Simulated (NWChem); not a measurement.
# ethylene glycol (C2H6O2); SMILES OCCO

```xyz
10

O     -0.5831    -1.3076    -0.1812
C      0.5992    -0.6760     0.2547
C      0.5553     0.7329    -0.2941
O     -0.5948     1.3990     0.1348
H     -0.7096    -2.1191     0.3178
H      0.6451    -0.6296     1.3599
H      1.5076    -1.1991    -0.1046
H      1.4342     1.2977     0.0561
H      0.6160     0.6830    -1.4015
H     -1.3174     0.7746    -0.0138
```
Atoms are numbered in this order, from 1.

All runs: NWChem. Pople sets run with spherical d functions. The geometry was optimised at PBE0/def2-SVP. Atomic charges in e: unrestrained fits to the electrostatic potential beside Mulliken populations; buried atoms are poorly determined by the fit.

For level Hartree-Fock/6-31G*:

```
Quantity     Value
-----------  -----
Mulliken O1  -0.79
Mulliken C2  -0.01
Mulliken C3   0.03
Mulliken O4  -0.78
```

Problem. Estimate the same quantities for level B3LYP/def2-SVP.

Solution. 
* **Mulliken O1**: -0.32
* **Mulliken C2**: 0.14
* **Mulliken C3**: 0.20
* **Mulliken O4**: -0.32
